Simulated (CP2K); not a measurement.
# MNDO run of CH3BrOZn (SMILES [OH][Zn][CH2]Br), part 2 of 2

CP2K 2026.2. Earlier steps stand in the parts before.

## 3. The distorted shape

The input, job.inp:

```
&GLOBAL
    PROJECT_NAME job
    RUN_TYPE ENERGY_FORCE
    PRINT_LEVEL MEDIUM
&END GLOBAL

&FORCE_EVAL
    METHOD QS
    &DFT
        &QS
            METHOD MNDO
            EPS_DEFAULT 1.0E-10
            &SE
                &COULOMB
                    CUTOFF [angstrom] 50
                    RC_RANGE [angstrom] 0
                &END COULOMB
                &EXCHANGE
                    CUTOFF [angstrom] 50
                    RC_RANGE [angstrom] 0
                &END EXCHANGE
            &END SE
        &END QS
        &POISSON
            PERIODIC NONE
            POISSON_SOLVER ANALYTIC
        &END POISSON
        &SCF
            SCF_GUESS ATOMIC
            EPS_SCF 1.0E-06
            MAX_SCF 150
            ADDED_MOS 8
            &DIAGONALIZATION
                ALGORITHM STANDARD
            &END DIAGONALIZATION
            &MIXING
                METHOD DIRECT_P_MIXING
                ALPHA 0.4
            &END MIXING
            &SMEAR ON
                METHOD FERMI_DIRAC
                ELECTRONIC_TEMPERATURE [K] 300
            &END SMEAR
        &END SCF
        &PRINT
            &MOMENTS
                PERIODIC F
                REFERENCE COM
                MAX_MOMENT 1
            &END MOMENTS
            &MO ON
                ENERGIES T
                OCCUPATION_NUMBERS T
                NDIGITS 6
                &EACH
                    QS_SCF 0
                &END EACH
                ADD_LAST NUMERIC
            &END MO
            &HIRSHFELD OFF
            &END HIRSHFELD
        &END PRINT
    &END DFT
    &SUBSYS
        &CELL
            ABC 14.1 13.6 12.7
            PERIODIC NONE
        &END CELL
        &COORD
            O      5.488595     7.914324     5.492838
            Zn     7.123583     7.710838     5.860157
            C      8.326014     6.392878     6.809960
            Br     7.147225     5.011242     7.408859
            H      5.010753     8.588758     4.998027
            H      9.089247     5.960148     6.152900
            H      8.841340     6.805960     7.701973
        &END COORD
    &END SUBSYS
    &PRINT
        &FORCES ON
        &END FORCES
    &END PRINT
&END FORCE_EVAL
```

Started as:

```bash
OMP_NUM_THREADS=1 cp2k.psmp -i job.inp > job.out 2>&1
```

Log:

```text
CP2K| version string:                                       CP2K version 2026.2
 CP2K| Input file name                                                   job.inp

 GLOBAL| Basis set file name                                           BASIS_SET
 GLOBAL| Potential file name                                           POTENTIAL
 GLOBAL| Coordinate file name                                      __STD_INPUT__
 GLOBAL| Method name                                                        CP2K
 GLOBAL| Project name                                                        job
 GLOBAL| Run type                                                   ENERGY_FORCE
 GLOBAL| FFT library                                                       FFTW3
 GLOBAL| Diagonalization library                                       ScaLAPACK
 GLOBAL| Global print level                                               MEDIUM
 GLOBAL| Total number of message passing processes                             1
 GLOBAL| Number of threads for this process                                    1
 GLOBAL| CPU model name                                                  UNKNOWN

 CELL| Volume [angstrom^3]:                                          2435.352000
 CELL| Vector a [angstrom]:      14.100     0.000     0.000   |a| =    14.100000
 CELL| Vector b [angstrom]:       0.000    13.600     0.000   |b| =    13.600000
 CELL| Vector c [angstrom]:       0.000     0.000    12.700   |c| =    12.700000
 CELL| Angle (b,c), alpha [degree]:                                    90.000000
 CELL| Angle (a,c), beta  [degree]:                                    90.000000
 CELL| Angle (a,b), gamma [degree]:                                    90.000000
 CELL| Numerically orthorhombic:                                             YES
 CELL| Periodicity                                                          NONE

 GENERATE|  Preliminary Number of Bonds generated:                             0
 GENERATE|  Achieved consistency in connectivity generation.

                                   2008 - 2015

 SEMIEMPIRICAL|                             Coulomb Integral cutoff/taper values
 SEMIEMPIRICAL| Cutoff [a.u.]                                             94.486
 SEMIEMPIRICAL| Taper  [a.u.]                                             94.486
 SEMIEMPIRICAL| Range  [a.u.]                                              0.000

 SEMIEMPIRICAL|                            Exchange Integral cutoff/taper values
 SEMIEMPIRICAL| Cutoff [a.u.]                                             94.486
 SEMIEMPIRICAL| Taper  [a.u.]                                             94.486
 SEMIEMPIRICAL| Range  [a.u.]                                              0.000

 ATOMIC KIND INFORMATION

  1. Atomic kind: O                                     Number of atoms:       1

     Orbital Basis Set                                             Oxygen_STO-6G

       Number of orbital shell sets:                                           2
       Number of orbital shells:                                               2
       Number of primitive Cartesian functions:                               12
       Number of Cartesian basis functions:                                    4
       Number of spherical basis functions:                                    4
       Norm type:                                                              2

     AE Potential information for                                         Oxygen
       Gaussian exponent of the core charge distribution:               3.753049
       Electronic configuration (s p d ...):                       2   4   0   0

  2. Atomic kind: Zn                                    Number of atoms:       1

     Orbital Basis Set                                               Zinc_STO-6G

       Number of orbital shell sets:                                           2
       Number of orbital shells:                                               2
       Number of primitive Cartesian functions:                               12
       Number of Cartesian basis functions:                                    4
       Number of spherical basis functions:                                    4
       Norm type:                                                              2

     AE Potential information for                                           Zinc
       Gaussian exponent of the core charge distribution:               1.280000
       Electronic configuration (s p d ...):                       2   0   0   0

  3. Atomic kind: C                                     Number of atoms:       1

     Orbital Basis Set                                             Carbon_STO-6G

       Number of orbital shell sets:                                           2
       Number of orbital shells:                                               2
       Number of primitive Cartesian functions:                               12
       Number of Cartesian basis functions:                                    4
       Number of spherical basis functions:                                    4
       Norm type:                                                              2

     AE Potential information for                                         Carbon
       Gaussian exponent of the core charge distribution:               3.373250
       Electronic configuration (s p d ...):                       2   2   0   0

  4. Atomic kind: Br                                    Number of atoms:       1

     Orbital Basis Set                                            Bromine_STO-6G

       Number of orbital shell sets:                                           2
       Number of orbital shells:                                               2
       Number of primitive Cartesian functions:                               12
       Number of Cartesian basis functions:                                    4
       Number of spherical basis functions:                                    4
       Norm type:                                                              2

     AE Potential information for                                        Bromine
       Gaussian exponent of the core charge distribution:               1.538935
       Electronic configuration (s p d ...):                       2   5   0   0

  5. Atomic kind: H                                     Number of atoms:       3

     Orbital Basis Set                                           Hydrogen_STO-6G

       Number of orbital shell sets:                                           1
       Number of orbital shells:                                               1
       Number of primitive Cartesian functions:                                6
       Number of Cartesian basis functions:                                    1
       Number of spherical basis functions:                                    1
       Norm type:                                                              2

     AE Potential information for                                       Hydrogen
       Gaussian exponent of the core charge distribution:              12.500000
       Electronic configuration (s p d ...):                       1   0   0   0

 MOLECULE KIND INFORMATION

 All atoms are their own molecule, skipping detailed information

 TOTAL NUMBERS AND MAXIMUM NUMBERS

  Total number of            - Atomic kinds:                                   5
                             - Atoms:                                          7
                             - Shell sets:                                    11
                             - Shells:                                        11
                             - Primitive Cartesian functions:                 66
                             - Cartesian basis functions:                     19
                             - Spherical basis functions:                     19

  Maximum angular momentum of the orbital basis functions:                     1

 MODULE QUICKSTEP: ATOMIC COORDINATES IN ANGSTROM

   Atom Kind Element         X             Y             Z       Z(eff)     Mass
      1    1 O     8      5.488595      7.914324      5.492838   6.0000  15.9994
      2    2 Zn   30      7.123583      7.710838      5.860157   2.0000  65.3800
      3    3 C     6      8.326014      6.392878      6.809960   4.0000  12.0107
      4    4 Br   35      7.147225      5.011242      7.408859   7.0000  79.9040
      5    5 H     1      5.010753      8.588758      4.998027   1.0000   1.0079
      6    5 H     1      9.089247      5.960148      6.152900   1.0000   1.0079
      7    5 H     1      8.841340      6.805960      7.701973   1.0000   1.0079

 SCF PARAMETERS         Density guess:                                    ATOMIC
                        --------------------------------------------------------
                        max_scf:                                             150
                        max_scf_history:                                       0
                        max_diis:                                              4
                        --------------------------------------------------------
                        eps_scf:                                        1.00E-06
                        eps_scf_history:                                0.00E+00
                        eps_diis:                                       1.00E-01
                        eps_eigval:                                     1.00E-05
                        --------------------------------------------------------
                        level_shift [a.u.]:                             0.000000
                        added MOs                                         8    0
                        --------------------------------------------------------
                        Mixing method:                           DIRECT_P_MIXING
                        --------------------------------------------------------
                        Smear method:                                FERMI_DIRAC
                        Electronic temperature [K]:                        300.0
                        Electronic temperature [a.u.]:                  9.50E-04
                        Accuracy threshold:                             1.00E-10
                        --------------------------------------------------------
                        No outer SCF

 PW_GRID| Information for grid number                                          1
 PW_GRID| Cutoff [a.u.]                                                      1.0
 PW_GRID| spherical cutoff:                                                   NO
 PW_GRID|   Bounds   1             -6       5                Points:          12
 PW_GRID|   Bounds   2             -6       5                Points:          12
 PW_GRID|   Bounds   3             -6       5                Points:          12
 PW_GRID| Volume element (a.u.^3)   9.511         Volume (a.u.^3)     16434.5701
 PW_GRID| Grid span                                                    FULLSPACE

 POISSON| Solver                                                        ANALYTIC
 POISSON| Periodicity                                                       NONE

 Extrapolation method: initial_guess

 Number of electrons:                                                         22
 Number of occupied orbitals:                                                 11
 Number of molecular orbitals:                                                19

 Number of orbital functions:                                                 19
 Number of independent orbital functions:                                     19

 SCF WAVEFUNCTION OPTIMIZATION

  Step     Update method      Time    Convergence         Total energy    Change
  ------------------------------------------------------------------------------
     1 P_Mix/Diag. 0.40E+00    0.0     0.75150688       -27.5411139284 -2.75E+01
     2 P_Mix/Diag. 0.40E+00    0.0     0.43807036       -29.0595147559 -1.52E+00
     3 P_Mix/Diag. 0.40E+00    0.0     0.25371649       -30.1125848023 -1.05E+00
     4 P_Mix/Diag. 0.40E+00    0.0     0.17483566       -30.8144005092 -7.02E-01
     5 P_Mix/Diag. 0.40E+00    0.0     0.11499888       -31.2669593691 -4.53E-01
     6 P_Mix/Diag. 0.40E+00    0.0     0.09097172       -31.5519562132 -2.85E-01
     7 DIIS/Diag.  0.69E-02    0.0     0.12213014       -31.7287148253 -1.77E-01
     8 P_Mix/Diag. 0.40E+00    0.0     0.00429566       -32.0066629182 -2.78E-01
     9 DIIS/Diag.  0.42E-03    0.0     0.00250504       -32.0066825026 -1.96E-05
    10 DIIS/Diag.  0.11E-02    0.0     0.00456640       -32.0067203863 -3.79E-05
    11 DIIS/Diag.  0.37E-03    0.0     0.00117439       -32.0067356033 -1.52E-05
    12 DIIS/Diag.  0.93E-04    0.0     0.00096450       -32.0067367828 -1.18E-06
    13 DIIS/Diag.  0.13E-03    0.0     0.00065016       -32.0067367877 -4.88E-09
    14 DIIS/Diag.  0.29E-04    0.0     0.00011765       -32.0067370249 -2.37E-07
    15 DIIS/Diag.  0.10E-04    0.0     0.00005309       -32.0067370348 -9.91E-09
    16 DIIS/Diag.  0.24E-05    0.0     0.00001286       -32.0067370362 -1.35E-09
    17 DIIS/Diag.  0.61E-06    0.0     0.00000320       -32.0067370363 -1.04E-10
    18 DIIS/Diag.  0.15E-06    0.0     0.00000040       -32.0067370363 -1.09E-11

  *** SCF run converged in    18 steps ***

  Core-core repulsion energy [eV]:                            984.32479410362964
  Core Hamiltonian energy [eV]:                             -1443.66568013471601
  Two-electron integral energy [eV]:                         -823.21344291861283
  Electronic energy [eV]:                                   -1855.27240159402209
  Electronic entropic energy:                                  -0.00000000000000
  Fermi energy:                                                -0.02266224202807

  Total energy [eV]:                                         -870.94760749039267

  Atomic reference energy [eV]:                               869.93111110386121
  Heat of formation [kcal/mol]:                               -23.44096539978354

 MO| EIGENVALUES AND OCCUPATION NUMBERS
 MO|
 MO|  Index      Eigenvalue [a.u.]        Eigenvalue [eV]             Occupation
 MO|      1              -1.419782             -38.634240               2.000000
 MO|      2              -1.094735             -29.789257               2.000000
 MO|      3              -0.899988             -24.489908               2.000000
[... 15 lines of this table left out ...]
 MO|     19               0.244629               6.656705               0.000000
 MO| Sum:                                                              22.000000
 MO| E(Fermi):           -0.022662 a.u.         -0.616671 eV
 MO| Band gap:            0.387447 a.u.         10.542975 eV

 POPULATION ANALYSIS

  # Atom   Element   Kind        Atomic population                    Net charge
       1      O         1                 6.475448                     -0.475448
       2      Zn        2                 1.521856                      0.478144
       3      C         3                 4.080172                     -0.080172
       4      Br        4                 7.156344                     -0.156344
       5      H         5                 0.797924                      0.202076
       6      H         5                 0.984179                      0.015821
       7      H         5                 0.984078                      0.015922
 # Total charge                          22.000000                     -0.000000

 SE_DIPOLE| Dipole type                                             non-periodic
 SE_DIPOLE| Moment [a.u.]          -0.57428513      -1.45706446       0.77712258
 SE_DIPOLE| Moment [Debye]         -1.45968706      -3.70348809       1.97524839
 SE_DIPOLE| Derivative [a.u.]       0.00000000       0.00000000       0.00000000

 ENERGY| Total FORCE_EVAL ( QS ) energy [hartree]            -32.006737036292257

 FORCES| Atomic forces [hartree/bohr]
 FORCES|   Atom     x               y               z               |f|
 FORCES|      1 -3.71043122E-02  3.64395087E-02 -2.82795751E-02   5.91971464E-02
 FORCES|      2  3.78963559E-02 -2.86597410E-02  2.29910309E-02   5.27835395E-02
 FORCES|      3 -2.25083886E-02  1.83156943E-02 -4.49538271E-03   2.93649567E-02
[... 4 lines of this table left out ...]
 FORCES| Sum     1.11022302E-16  2.49800181E-16  3.60822483E-16
 FORCES| Total atomic force                                       4.52679739E-16

 MEMORY| Estimated peak process memory [MiB]                                 138

 -------------------------------------------------------------------------------
 ----                             MULTIGRID INFO                            ----
 -------------------------------------------------------------------------------
 total grid count     :          2970              cutoff [a.u.]            1.00

 -------------------------------------------------------------------------------
 -                                                                             -
 -                                T I M I N G                                  -
 -                                                                             -
 -------------------------------------------------------------------------------
 SUBROUTINE                       CALLS  ASD         SELF TIME        TOTAL TIME
                                MAXIMUM       AVERAGE  MAXIMUM  AVERAGE  MAXIMUM
 CP2K                                 1  1.0    0.004    0.004    0.050    0.050
 qs_forces                            1  2.0    0.000    0.000    0.039    0.039
 qs_energies                          1  3.0    0.000    0.000    0.037    0.037
 scf_env_do_scf                       1  4.0    0.000    0.000    0.035    0.035
 scf_env_do_scf_inner_loop           18  5.0    0.001    0.001    0.035    0.035
 qs_scf_new_mos                      18  6.0    0.000    0.000    0.025    0.025
 calculate_dm_sparse                 18  7.0    0.000    0.000    0.016    0.016
 cp_dbcsr_plus_fm_fm_t               18  8.0    0.000    0.000    0.015    0.015
 dbcsr_multiply_generic              18  9.0    0.001    0.001    0.012    0.012
 rebuild_ks_matrix                   19  6.8    0.000    0.000    0.008    0.008
 build_se_fock_matrix                19  7.8    0.000    0.000    0.007    0.007
 qs_ks_update_qs_env                 18  6.0    0.000    0.000    0.007    0.007
 make_m2s                            36 10.0    0.000    0.000    0.006    0.006
 qs_init_subsys                       1  2.0    0.001    0.001    0.006    0.006
 build_fock_matrix_coulomb           19  8.8    0.001    0.001    0.006    0.006
 -------------------------------------------------------------------------------

 -------------------------------------------------------------------------------
```

Wall time 0.44 s (1 thread of Arm Neoverse N1, shared host); peak memory 0.14 GiB.

## 4. Results

What follows sums up all 2 parts.

Level: MNDO.

```
                                                  quantity           value
                                 first shape: total energy    -32.00750 Eh
                                first shape: dipole moment          4.55 D
                                  first shape: HOMO energy       -10.37 eV
                                  first shape: LUMO energy         0.18 eV
                                first shape: HOMO–LUMO gap        10.55 eV
    first shape: heat of formation at this unrelaxed shape  -23.9 kcal/mol
                     first shape: largest force on an atom      2.299 eV/Å
                             distorted shape: total energy    -32.00674 Eh
                            distorted shape: dipole moment          4.44 D
                              distorted shape: HOMO energy       -10.26 eV
                              distorted shape: LUMO energy         0.28 eV
                            distorted shape: HOMO–LUMO gap        10.54 eV
distorted shape: heat of formation at this unrelaxed shape  -23.4 kcal/mol
                 distorted shape: largest force on an atom      3.044 eV/Å
                    energy change with the atoms displaced        0.021 eV
```

**Reading.** With the atoms displaced the energy rises by 0.02 eV (2.0 kJ/mol). The first shape isn't relaxed at this level, so the change isn't measured from a minimum. The largest force (first shape) is 2.30 eV/Å: the shape isn't a stationary point for this species at this level.
